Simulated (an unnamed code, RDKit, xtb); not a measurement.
# C4H10AlNO: which of the isomers drawn lies lowest?, part 2 of 2

Which of a sample of isomers of C4H10AlNO is the most stable in the gas at 298.15 K, and what are its properties? The sample is small against all isomers, and the most stable one of this formula need not be in it.

The steps go on from the part before.

## (6) After refinement

| label | spin | r2SCAN-D4/def2-SVP (kcal/mol) | B3LYP-D3(BJ)/def2-SVP, relaxed (kcal/mol) | time |
| --- | --- | --- | --- | --- |
| c759a | singlet | 0.0 | 0.0 | 88 s |
| c923a | singlet | 10.3 | 9.1 | 79 s |
| c287a | singlet | 12.6 | 10.7 | 70 s |

c759a: Some bond lengths: C1–C2 1.532 Å, C2–C3 1.525 Å, C3–C4 1.350 Å, C4–Al5 1.960 Å, Al5–N6 2.075 Å, C2–O7 1.407 Å, Al5–O7 1.766 Å, C1–H8 1.104 Å, C1–H9 1.102 Å, C1–H10 1.101 Å, C2–H11 1.113 Å, C3–H12 1.101 Å, C4–H13 1.096 Å, Al5–H14 1.590 Å, N6–H15 1.025 Å, N6–H16 1.023 Å. Some angles: C1–C2–C3 111.5°, C1–C2–O7 110.3°, C3–C2–O7 111.0°, C2–C3–C4 119.9°, C3–C4–Al5 103.8°, C4–Al5–N6 106.2°, C4–Al5–O7 93.0°, N6–Al5–O7 95.9°, C2–O7–Al5 112.2°, C1–C2–H11 107.2°.

c923a: Bond lengths: C1–C2 1.345 Å, C2–Al5 1.937 Å, C3–N6 1.452 Å, Al5–N6 1.779 Å, C4–O7 1.390 Å, Al5–O7 1.701 Å, C1–H8 1.098 Å, C1–H9 1.097 Å, C2–H10 1.100 Å, N6–H11 1.017 Å, C3–H12 1.102 Å, C3–H13 1.107 Å, C3–H14 1.107 Å, C4–H15 1.107 Å, C4–H16 1.107 Å, C4–H17 1.109 Å. Some angles: C1–C2–Al5 121.5°, C2–Al5–N6 122.8°, C2–Al5–O7 116.9°, N6–Al5–O7 120.3°, C3–N6–Al5 128.2°, C4–O7–Al5 142.0°, C1–C2–H10 116.4°, Al5–C2–H10 122.1°, C2–C1–H8 122.7°, C2–C1–H9 121.7°.

c287a: Bond lengths: C1–C2 1.347 Å, C2–N6 1.391 Å, C3–N6 1.454 Å, Al5–N6 1.807 Å, C4–O7 1.390 Å, Al5–O7 1.684 Å, C1–H8 1.091 Å, C1–H9 1.091 Å, C2–H10 1.096 Å, C3–H11 1.106 Å, C3–H12 1.101 Å, C3–H13 1.106 Å, Al5–H14 1.567 Å, C4–H15 1.106 Å, C4–H16 1.107 Å, C4–H17 1.105 Å. Some angles: C1–C2–N6 127.8°, C2–N6–C3 116.5°, C2–N6–Al5 122.6°, C3–N6–Al5 120.9°, N6–Al5–O7 121.2°, C4–O7–Al5 151.5°, C1–C2–H10 118.6°, N6–C2–H10 113.6°, C2–C1–H8 123.2°, C2–C1–H9 119.5°.

## (7) Vibrations and thermal terms

The lowest few in one piece go on as finalists. In this search the thermal terms come from GFN2-xTB at its own nearest minimum. The first, c759a:

Input file start.xyz:

```xyz
17
c759a
C      0.005270     1.605425    -0.727512
C     -0.468198     1.283914     0.693895
C      0.424822     0.240723     1.357308
C     -0.113217    -0.902391     1.832088
Al    -2.025792    -0.713078     1.447074
N     -2.370533    -1.764069    -0.308671
O     -1.810503     0.861593     0.676918
H     -0.017801     0.694179    -1.349498
H      1.035090     1.998563    -0.734233
H     -0.660026     2.353998    -1.183989
H     -0.383084     2.220657     1.288479
H      1.496328     0.487512     1.419556
H      0.549994    -1.628809     2.314424
H     -3.328790    -1.073777     2.284207
H     -2.622760    -1.028384    -0.975981
H     -1.497325    -2.180953    -0.641080
H     -3.099573    -2.480540    -0.323446
```

Command:

```
$ xtb start.xyz --gfn 2 --ohess tight
```

The program printed, shortened:

```text
[...]
         ::                     SUMMARY                     ::
         :::::::::::::::::::::::::::::::::::::::::::::::::::::
         :: total energy             -21.737234355120 Eh    ::
         :: gradient norm              0.000175066147 Eh/a0 ::
         :: HOMO-LUMO gap              4.135444564765 eV    ::
         ::.................................................::
         :: SCC energy               -22.006148674261 Eh    ::
         :: -> isotropic ES            0.076189649124 Eh    ::
         :: -> anisotropic ES          0.012642785783 Eh    ::
         :: -> anisotropic XC          0.007460836518 Eh    ::
         :: -> dispersion             -0.011305697696 Eh    ::
         :: repulsion energy           0.268914319141 Eh    ::
         :: add. restraining           0.000000000000 Eh    ::
         :: total charge              -0.000000000000 e     ::
         :::::::::::::::::::::::::::::::::::::::::::::::::::::
[...]
          | TOTAL ENERGY              -21.737234355121 Eh   |
          | TOTAL ENTHALPY            -21.594193377407 Eh   |
          | TOTAL FREE ENERGY         -21.640100926912 Eh   |
          | GRADIENT NORM               0.000175031153 Eh/α |
[...]
```

## (8) Thermal terms of the finalists

As xtb prints them, at 298.15 K, with its own treatment of low modes:

| label | SMILES | spin | lowest mode (cm⁻¹) | zero-point (kcal/mol) | G − E (kcal/mol) |
| --- | --- | --- | --- | --- | --- |
| c759a | C[C@@H]1C=[CH][Al@H-]([NH3+])[O]1 | singlet | 52 | 82.8 | 61.0 |
| c923a | C=[CH][Al]([NH]C)[O]C | singlet | 23i | 83.7 | 60.9 |
| c287a | C=C[N](C)[AlH][O]C | singlet | 8i | 83.0 | 60.2 |

c923a, c287a keep an imaginary mode, a small one that points to a nearly free motion; the harmonic terms are rough for it.

## (9) The final energy

Single points at CCSD(T)/def2-SVP + MP2/def2-TZVPP - MP2/def2-SVP on the refined geometries decide the order.

c759a, CCSD(T)/def2-SVP:

Input file input.yaml:

```yaml
crystal:
  periodic: [false, false, false]
  atoms:
    - {symbol: C, position_ang: [0.005270, 1.605425, -0.727512]}
    - {symbol: C, position_ang: [-0.468198, 1.283914, 0.693895]}
    - {symbol: C, position_ang: [0.424822, 0.240723, 1.357308]}
    - {symbol: C, position_ang: [-0.113217, -0.902391, 1.832088]}
    - {symbol: Al, position_ang: [-2.025792, -0.713078, 1.447074]}
    - {symbol: "N", position_ang: [-2.370533, -1.764069, -0.308671]}
    - {symbol: O, position_ang: [-1.810503, 0.861593, 0.676918]}
    - {symbol: H, position_ang: [-0.017801, 0.694179, -1.349498]}
    - {symbol: H, position_ang: [1.035090, 1.998563, -0.734233]}
    - {symbol: H, position_ang: [-0.660026, 2.353998, -1.183989]}
    - {symbol: H, position_ang: [-0.383084, 2.220657, 1.288479]}
    - {symbol: H, position_ang: [1.496328, 0.487512, 1.419556]}
    - {symbol: H, position_ang: [0.549994, -1.628809, 2.314424]}
    - {symbol: H, position_ang: [-3.328790, -1.073777, 2.284207]}
    - {symbol: H, position_ang: [-2.622760, -1.028384, -0.975981]}
    - {symbol: H, position_ang: [-1.497325, -2.180953, -0.641080]}
    - {symbol: H, position_ang: [-3.099573, -2.480540, -0.323446]}
basis:
  gaussian:
    orbitals: def2-SVP
correlation:
  method: ccsd_t
  frozen_orbitals: {Al: 5, O: 1, "N": 1, C: 1, H: 0}
```

Command:

```
$ dft run input.yaml --threads 4 --pin off --max-ram 7830MiB --events-out events.jsonl --progress --plain --runs-dir runs
```

The program printed, shortened:

```text
Warning: RAYON_NUM_THREADS=4 ignored (pool sized by the plan → 4); use --threads N
Functional definition: HF
  name "HF"
[...]
1536 factors; integrals over basis functions are off by at most 1.3e-3 eV
[...]
mean field -14375.63281687 eV, -528.2947618661 hartree, gradient 2.2e-6 eV, S^2 0.000000; 0 other end points of the search recorded, 0 dependent functions left out
11 core orbitals not correlated: weight in the atoms' cores, before any rotation towards them, 1.000 or more for the frozen orbitals, at most 0.000 for the correlated occupied ones
reference -14375.63281687 eV, -528.2947618661 hartree; 20, 20 occupied and 121, 121 virtual orbitals, 1536 factors
second order -26.57106965 eV of doubles, -0.00000000 eV of singles
cycle   1  -27.52314973 eV  change   -9.5e-1 eV  update   1.2e-1
[...]
cycle   9  -28.40309064 eV  change   -3.8e-6 eV  update   4.9e-5
perturbative correction -0.89194314 eV, -0.0327783059 hartree
Total energy: -14404.92785066 eV, -529.3713345008 hartree
```

Run time: 36 s. Hardware: 4 threads of Arm Neoverse V1, shared host; peak memory 1.4 GiB.

## (10) c759a at MP2/def2-TZVPP

Input file input.yaml:

```yaml
basis:
  gaussian:
    orbitals: def2-TZVPP
crystal:
  periodic: [false, false, false]
  atoms:
    - symbol: C
      position_ang: [0.005270, 1.605425, -0.727512]
    - symbol: C
      position_ang: [-0.468198, 1.283914, 0.693895]
    - symbol: C
      position_ang: [0.424822, 0.240723, 1.357308]
    - symbol: C
      position_ang: [-0.113217, -0.902391, 1.832088]
    - symbol: Al
      position_ang: [-2.025792, -0.713078, 1.447074]
    - symbol: "N"
      position_ang: [-2.370533, -1.764069, -0.308671]
    - symbol: O
      position_ang: [-1.810503, 0.861593, 0.676918]
    - symbol: H
      position_ang: [-0.017801, 0.694179, -1.349498]
    - symbol: H
      position_ang: [1.035090, 1.998563, -0.734233]
    - symbol: H
      position_ang: [-0.660026, 2.353998, -1.183989]
    - symbol: H
      position_ang: [-0.383084, 2.220657, 1.288479]
    - symbol: H
      position_ang: [1.496328, 0.487512, 1.419556]
    - symbol: H
      position_ang: [0.549994, -1.628809, 2.314424]
    - symbol: H
      position_ang: [-3.328790, -1.073777, 2.284207]
    - symbol: H
      position_ang: [-2.622760, -1.028384, -0.975981]
    - symbol: H
      position_ang: [-1.497325, -2.180953, -0.641080]
    - symbol: H
      position_ang: [-3.099573, -2.480540, -0.323446]
magnetization:
  spin_polarized: false
correlation:
  method: mp2
  frozen_orbitals: {Al: 5, O: 1, "N": 1, C: 1, H: 0}
```

Command:

```
$ dft run input.yaml --threads 4 --pin off --max-ram 7830MiB --events-out events.jsonl --progress --plain --runs-dir runs
```

The program printed, shortened:

```text
Warning: RAYON_NUM_THREADS=4 ignored (pool sized by the plan → 4); use --threads N
[... 2 set-up lines as earlier in the session ...]
[...]
2177 factors; integrals over basis functions are off by at most 1.1e-3 eV
[...]
mean field -14386.87970385 eV, -528.7080773393 hartree, gradient 2.4e-6 eV, S^2 0.000000; 0 other end points of the search recorded, 0 dependent functions left out
11 core orbitals not correlated: weight in the atoms' cores, before any rotation towards them, 1.000 or more for the frozen orbitals, at most 0.000 for the correlated occupied ones
reference -14386.87970385 eV, -528.7080773393 hartree; 20, 20 occupied and 337, 337 virtual orbitals, 2177 factors
second order -32.87123341 eV of doubles, -0.00000000 eV of singles
Total energy: -14419.75093726 eV, -529.9160728862 hartree
```

Run time: 11 s. Hardware: 4 threads of Arm Neoverse V1, shared host; peak memory 1.4 GiB.

## (11) c923a at CCSD(T)/def2-SVP

Input file input.yaml:

```yaml
basis:
  gaussian:
    orbitals: def2-SVP
crystal:
  periodic: [false, false, false]
  atoms:
    - {symbol: C, position_ang: [-1.166995, -3.026079, 0.257772]}
    - {symbol: C, position_ang: [-0.577323, -2.086825, -0.502445]}
    - {symbol: C, position_ang: [0.839895, 0.918362, -2.260184]}
    - {symbol: C, position_ang: [-2.020670, 1.293670, 2.076136]}
    - {symbol: Al, position_ang: [-0.710520, -0.204002, -0.067591]}
    - {symbol: "N", position_ang: [0.050966, 1.068735, -1.050846]}
    - {symbol: O, position_ang: [-1.603975, 0.202863, 1.321661]}
    - {symbol: H, position_ang: [-1.105280, -4.098786, 0.030633]}
    - {symbol: H, position_ang: [-1.745782, -2.764112, 1.151845]}
    - {symbol: H, position_ang: [-0.019049, -2.446061, -1.379173]}
    - {symbol: H, position_ang: [-0.044435, 2.044898, -0.781686]}
    - {symbol: H, position_ang: [0.928105, -0.147062, -2.528298]}
    - {symbol: H, position_ang: [0.391248, 1.429107, -3.134430]}
    - {symbol: H, position_ang: [1.872162, 1.304744, -2.152743]}
    - {symbol: H, position_ang: [-3.123824, 1.318535, 2.159192]}
    - {symbol: H, position_ang: [-1.617722, 1.241218, 3.105460]}
    - {symbol: H, position_ang: [-1.703001, 2.267024, 1.649842]}
correlation:
  method: ccsd_t
  frozen_orbitals: {Al: 5, O: 1, "N": 1, C: 1, H: 0}
```

Command:

```
$ dft run input.yaml --threads 4 --pin off --max-ram 7830MiB --events-out events.jsonl --progress --plain --runs-dir runs
```

The program printed, shortened:

```text
Warning: RAYON_NUM_THREADS=4 ignored (pool sized by the plan → 4); use --threads N
[... 2 set-up lines as earlier in the session ...]
[...]
1539 factors; integrals over basis functions are off by at most 1.3e-3 eV
[...]
mean field -14375.45287976 eV, -528.2881492993 hartree, gradient 1.0e-6 eV, S^2 0.000000; 0 other end points of the search recorded, 0 dependent functions left out; unrestricted orbitals would lower it
11 core orbitals not correlated: weight in the atoms' cores, before any rotation towards them, 1.000 or more for the frozen orbitals, at most 0.000 for the correlated occupied ones
reference -14375.45287976 eV, -528.2881492993 hartree; 20, 20 occupied and 121, 121 virtual orbitals, 1539 factors
second order -26.15719559 eV of doubles, -0.00000000 eV of singles
cycle   1  -27.22702157 eV  change    -1.1e0 eV  update   1.2e-1
[...]
cycle   9  -28.11929666 eV  change   -4.1e-6 eV  update   4.4e-5
perturbative correction -0.82971054 eV, -0.0304913000 hartree
Total energy: -14404.40188696 eV, -529.3520056917 hartree
```

Run time: 36 s. Hardware: 4 threads of Arm Neoverse V1, shared host; peak memory 1.4 GiB.

For c923a the log finds that unrestricted Hartree-Fock orbitals lie lower, a sign to watch the closed-shell reference there.

## (12) Putting it together

Energies in kcal/mol from c759a; G adds the thermal terms to the CCSD(T)/def2-SVP + MP2/def2-TZVPP - MP2/def2-SVP energy. The columns left of the relaxed level are at the tight-binding geometries.

| label | SMILES | spin | GFN2-xTB | HF/STO-3G | r2SCAN-D4/def2-SVP | B3LYP-D3(BJ)/def2-SVP | HF/def2-SVP | MP2/def2-SVP | CCSD(T)/def2-SVP + MP2/def2-TZVPP - MP2/def2-SVP | G | share at equilibrium | T1 |
| --- | --- | --- | --- | --- | --- | --- | --- | --- | --- | --- | --- | --- |
| c759a | C[C@@H]1C=[CH][Al@H-]([NH3+])[O]1 | singlet | 0.0 | 0.0 | 0.0 | 0.0 | 0.0 | 0.0 | 0.0 | 0.0 | 100.0 % | 0.011 |
| c923a | C=[CH][Al]([NH]C)[O]C | singlet | 2.1 | 15.8 | 10.3 | 9.1 | 4.1 | 13.7 | 8.6 | 8.6 | < 0.1 % | 0.012 |
| c287a | C=C[N](C)[AlH][O]C | singlet | -25.4 | 20.7 | 12.6 | 10.7 | 9.9 | 16.0 | 14.3 | 13.6 | < 0.1 % | 0.013 |

Lowest found: c759a, `C[C@@H]1C=[CH][Al@H-]([NH3+])[O]1`, a singlet. Some bond lengths: C1–C2 1.532 Å, C2–C3 1.525 Å, C3–C4 1.350 Å, C4–Al5 1.960 Å, Al5–N6 2.075 Å, C2–O7 1.407 Å, Al5–O7 1.766 Å, C1–H8 1.104 Å, C1–H9 1.102 Å, C1–H10 1.101 Å, C2–H11 1.113 Å, C3–H12 1.101 Å, C4–H13 1.096 Å, Al5–H14 1.590 Å, N6–H15 1.025 Å, N6–H16 1.023 Å. Some angles: C1–C2–C3 111.5°, C1–C2–O7 110.3°, C3–C2–O7 111.0°, C2–C3–C4 119.9°, C3–C4–Al5 103.8°, C4–Al5–N6 106.2°, C4–Al5–O7 93.0°, N6–Al5–O7 95.9°, C2–O7–Al5 112.2°, C1–C2–H11 107.2°.

```xyz
17

C     0.0053    1.6054   -0.7275
C    -0.4682    1.2839    0.6939
C     0.4248    0.2407    1.3573
C    -0.1132   -0.9024    1.8321
Al   -2.0258   -0.7131    1.4471
N    -2.3705   -1.7641   -0.3087
O    -1.8105    0.8616    0.6769
H    -0.0178    0.6942   -1.3495
H     1.0351    1.9986   -0.7342
H    -0.6600    2.3540   -1.1840
H    -0.3831    2.2207    1.2885
H     1.4963    0.4875    1.4196
H     0.5500   -1.6288    2.3144
H    -3.3288   -1.0738    2.2842
H    -2.6228   -1.0284   -0.9760
H    -1.4973   -2.1810   -0.6411
H    -3.0996   -2.4805   -0.3234
```

## (13) Outcome

What follows sums up all 2 parts.

| quantity | value |
| --- | --- |
| lowest structure found | C[C@@H]1C=[CH][Al@H-]([NH3+])[O]1, singlet |
| next finalist | C=[CH][Al]([NH]C)[O]C, singlet, 8.6 kcal/mol higher in G |
| share at equilibrium, among the finalists | 100.0 % |
| funnel | 21 starts, 17 minima at GFN2-xTB, 8 screening runs, 3 relaxed, 3 ranked |

The search ends on `C[C@@H]1C=[CH][Al@H-]([NH3+])[O]1`. The margin of 8.6 kcal/mol over the next finalist is beyond the usual error of the last level; it says nothing of structures that weren't ranked. HF/STO-3G, r2SCAN-D4/def2-SVP, B3LYP-D3(BJ)/def2-SVP, HF/def2-SVP and MP2/def2-SVP already put its bonding pattern lowest among the structures in one piece; GFN2-xTB favours the singlet CC#[N+][AlH2-][O]CC (c239a, not a finalist). One minimum inside the window was never screened. The search is not exhaustive (a finite list of starts, one conformer a finalist), so a lower isomer can't be ruled out. Only 8 drawn patterns were tried, so whole families of isomers are missing, and the result ranks this sample alone. The lowest isomer need not be the one that is made and kept in a bottle, which depends on barriers.
